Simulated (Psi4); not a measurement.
# SiCNF2 (SMILES N#C[Si](F)F) at UHF/STO-3G

Aim: the vertical doublet–quartet gap of SiCNF2 at UHF/STO-3G, from 2 runs. 

The results are computed with Psi4 1.11.

4 further runs of the same task are left out: 4 set aside as unsound or not needed.

## Step 1: The structure to begin with

SiCNF2 has 5 atoms, charge 0, and is taken as a doublet. SMILES: `N#C[Si](F)F`. The shape is that of a PBE0-D4/def2-TZVP optimisation.

Bond lengths: N1–C2 1.152 Å, C2–Si3 1.842 Å, Si3–F4 1.580 Å, Si3–F5 1.580 Å. Angles: N1–C2–Si3 172.4°, C2–Si3–F4 107.6°, C2–Si3–F5 107.6°, F4–Si3–F5 108.8°.

## Step 2: The energy at UHF/STO-3G

File job.py:

```python
import psi4

psi4.set_memory(2200000000)
psi4.set_num_threads(1)
psi4.core.set_output_file('run.log', False)

m = psi4.geometry("""
0 2
N      2.69493843    -2.08587970     2.57815335
C      1.40406651    -1.07034088     1.14800862
Si    -0.36433920     0.40459036    -1.46170316
F     -3.12863057    -0.72263127    -1.43146754
F     -0.51192681     3.33517764    -0.91141491
units au
symmetry c1
no_reorient
no_com
""")

options = {'reference': 'uhf', 'puream': True, 'e_convergence': 1e-09, 'd_convergence': 1e-08, 'scf_type': 'pk', 'maxiter': 100}
psi4.set_options(options)

e_tot, wfn = psi4.energy('hf/STO-3G', molecule=m, return_wfn=True)
print('E =', round(e_tot, 9))
```

Launch:

```console
$ python job.py
```

run.log:

```text
[...]
  Running in c1 symmetry.
[...]
  Nuclear repulsion =  200.026103029571516
[...]
  Multiplicity = 2
[...]
  Nalpha       = 23
  Nbeta        = 22
[...]
    Number of basis functions: 29
[...]
   @UHF iter   1:  -572.61514076000094   -2.27587e+00   1.74936e-02 DIIS/ADIIS
[...]
   @UHF iter  22:  -572.81517628189374   -3.52429e-12   5.58318e-09 DIIS
[...]
   @S^2 Observed:                8.239203391E-01
[...]
    Orbital Energies [Eh]
    ---------------------
    Alpha Occupied:
       1A    -68.073967     2A    -25.882871     3A    -25.882717
       4A    -15.347879     5A    -10.989600     6A     -6.063870
       7A     -4.095674     8A     -4.083686     9A     -4.083018
      10A     -1.506163    11A     -1.481870    12A     -1.163928
      13A     -0.740069    14A     -0.598360    15A     -0.551118
      16A     -0.547304    17A     -0.500223    18A     -0.488230
      19A     -0.460078    20A     -0.448424    21A     -0.424704
      22A     -0.420555    23A     -0.287779
    Alpha Virtual:
      24A      0.328549    25A      0.348069    26A      0.478821
[...]
  @UHF Final Energy:  -572.81517628189374
   => Energetics <=
    Nuclear Repulsion Energy =            200.0261030295715159
    One-Electron Energy =               -1198.0994557294698097
    Two-Electron Energy =                 425.2581764180045525
    Total Energy =                       -572.8151762818938550
  UHF NO Occupations:
  HONO-2 :   21  A 1.9880647
  HONO-1 :   22  A 1.9772158
[...]
 Multipole Moments:
 ------------------------------------------------------------------------------------
     Multipole            Electronic (a.u.)      Nuclear  (a.u.)        Total (a.u.)
 ------------------------------------------------------------------------------------
 L = 1.  Multiply by 2.5417464519 to convert [e a0] to [Debye]
 Dipole X            :         10.3276403          -10.5767971           -0.2491569
 Dipole Y            :         -7.8388936            8.1539792            0.3150856
 Dipole Z            :         15.4097682          -16.6146611           -1.2048929
 Magnitude           :                                                    1.2700886
[...]
```

On the terminal:

```text
E = -572.815176282
```

Run time: 1.9 s. Hardware: 1 thread of AMD EPYC 7B13 (Zen 3), shared host; peak memory 0.17 GiB.

## Step 3: The quartet: energy and gradient at UHF/STO-3G

File cf2nsi.xyz:

```xyz
5
CF2NSi
N      1.426100    -1.103800     1.364300
C      0.743000    -0.566400     0.607500
Si    -0.192800     0.214100    -0.773500
F     -1.655600    -0.382400    -0.757500
F     -0.270900     1.764900    -0.482300
```

File job.py:

```python
import psi4

psi4.set_memory('2200 MB')
psi4.set_num_threads(1)
psi4.core.set_output_file('output.dat', False)

with open('cf2nsi.xyz') as f:
    atoms = ''.join(f.readlines()[2:])
m = psi4.geometry('0 4\n' + atoms + 'symmetry c1')

psi4.set_options(dict(reference='uhf', puream=True, e_convergence=1e-09, d_convergence=1e-08, scf_type='pk', maxiter=100))

result, w = psi4.gradient("hf/STO-3G", molecule=m, return_wfn=True)
psi4.oeprop(w, "MAYER_INDICES", "WIBERG_LOWDIN_INDICES", "DIPOLE", title="HF")
print('gradient / Eh bohr^-1')
print(result.np.round(6))
print(f'energy = {w.energy():.10f} Eh')
```

Launch:

```console
$ python job.py
```

output.dat:

```text
[...]
  Running in c1 symmetry.
[...]
  Nuclear repulsion =  200.026103011271232
[...]
  Multiplicity = 4
[...]
  Nalpha       = 24
  Nbeta        = 21
[...]
    Number of basis functions: 29
[...]
   @UHF iter   1:  -572.36694802200896   -2.02768e+00   1.38699e-02 DIIS/ADIIS
[...]
   @UHF iter  35:  -572.55723126008570   -1.70530e-12   7.51313e-09 DIIS
[...]
   @S^2 Observed:                3.825816495E+00
[...]
    Orbital Energies [Eh]
    ---------------------
    Alpha Occupied:
       1A    -68.045764     2A    -25.854577     3A    -25.854424
       4A    -15.379838     5A    -10.953317     6A     -6.035360
       7A     -4.067376     8A     -4.055610     9A     -4.053900
      10A     -1.484508    11A     -1.460351    12A     -1.195518
      13A     -0.755285    14A     -0.654678    15A     -0.560580
      16A     -0.559360    17A     -0.525505    18A     -0.524455
      19A     -0.475152    20A     -0.464076    21A     -0.443726
      22A     -0.437376    23A     -0.272250    24A     -0.134271
    Alpha Virtual:
      25A      0.344064    26A      0.492908    27A      0.540959
[...]
  @UHF Final Energy:  -572.55723126008570
   => Energetics <=
    Nuclear Repulsion Energy =            200.0261030112712319
    One-Electron Energy =               -1198.6519188087390830
    Two-Electron Energy =                 426.0685845373820939
    Total Energy =                       -572.5572312600857003
  UHF NO Occupations:
  HONO-2 :   22  A 1.0000000
  HONO-1 :   23  A 1.0000000
[...]
  -Total Gradient:
     Atom            X                  Y                   Z
    ------   -----------------  -----------------  -----------------
       1       -0.140512672300     0.110179594150    -0.152886839829
       2        0.158841582301    -0.125307157902     0.178720188268
       3       -0.056568274962     0.038931942497    -0.019204786598
       4        0.028085709598     0.001998601787    -0.001533083623
       5        0.010153655363    -0.025802980531    -0.005095478217
[...]
 Multipole Moments:
 ------------------------------------------------------------------------------------
     Multipole            Electronic (a.u.)      Nuclear  (a.u.)        Total (a.u.)
 ------------------------------------------------------------------------------------
 L = 1.  Multiply by 2.5417464519 to convert [e a0] to [Debye]
 Dipole X            :         -1.3027452            1.5428249            0.2400797
 Dipole Y            :          1.0110608           -1.0932037           -0.0821429
 Dipole Z            :         -1.3330862            0.7669656           -0.5661206
 Magnitude           :                                                    0.6203856
[...]
```

On the terminal:

```text
gradient / Eh bohr^-1
[[-0.140513  0.11018  -0.152887]
 [ 0.158842 -0.125307  0.17872 ]
 [-0.056568  0.038932 -0.019205]
 [ 0.028086  0.001999 -0.001533]
 [ 0.010154 -0.025803 -0.005095]]
energy = -572.5572312601 Eh
```

It took 2.1 s on 1 thread of AMD EPYC 7B13 (Zen 3), shared host; peak memory 0.17 GiB.

## Step 4: Summary of results

Level: UHF/STO-3G.

```
                                        quantity          value
                           doublet: total energy  -572.81518 Eh
                          doublet: dipole moment         3.23 D
     doublet: HOMO energy (highest over α and β)       -7.83 eV
      doublet: LUMO energy (lowest over α and β)        4.19 eV
                                   doublet: ⟨S²⟩          0.824
                           quartet: total energy  -572.55723 Eh
                          quartet: dipole moment         1.58 D
     quartet: HOMO energy (highest over α and β)       -3.65 eV
      quartet: LUMO energy (lowest over α and β)        3.63 eV
                                   quartet: ⟨S²⟩          3.826
               quartet: largest force on an atom    13.881 eV/Å
vertical energy of the quartet above the doublet       7.019 eV
```

**Reading.** At this shape the quartet lies 7.02 eV (162 kcal/mol) above the doublet. In a minimal basis such a difference can be off by several eV, whatever the method.
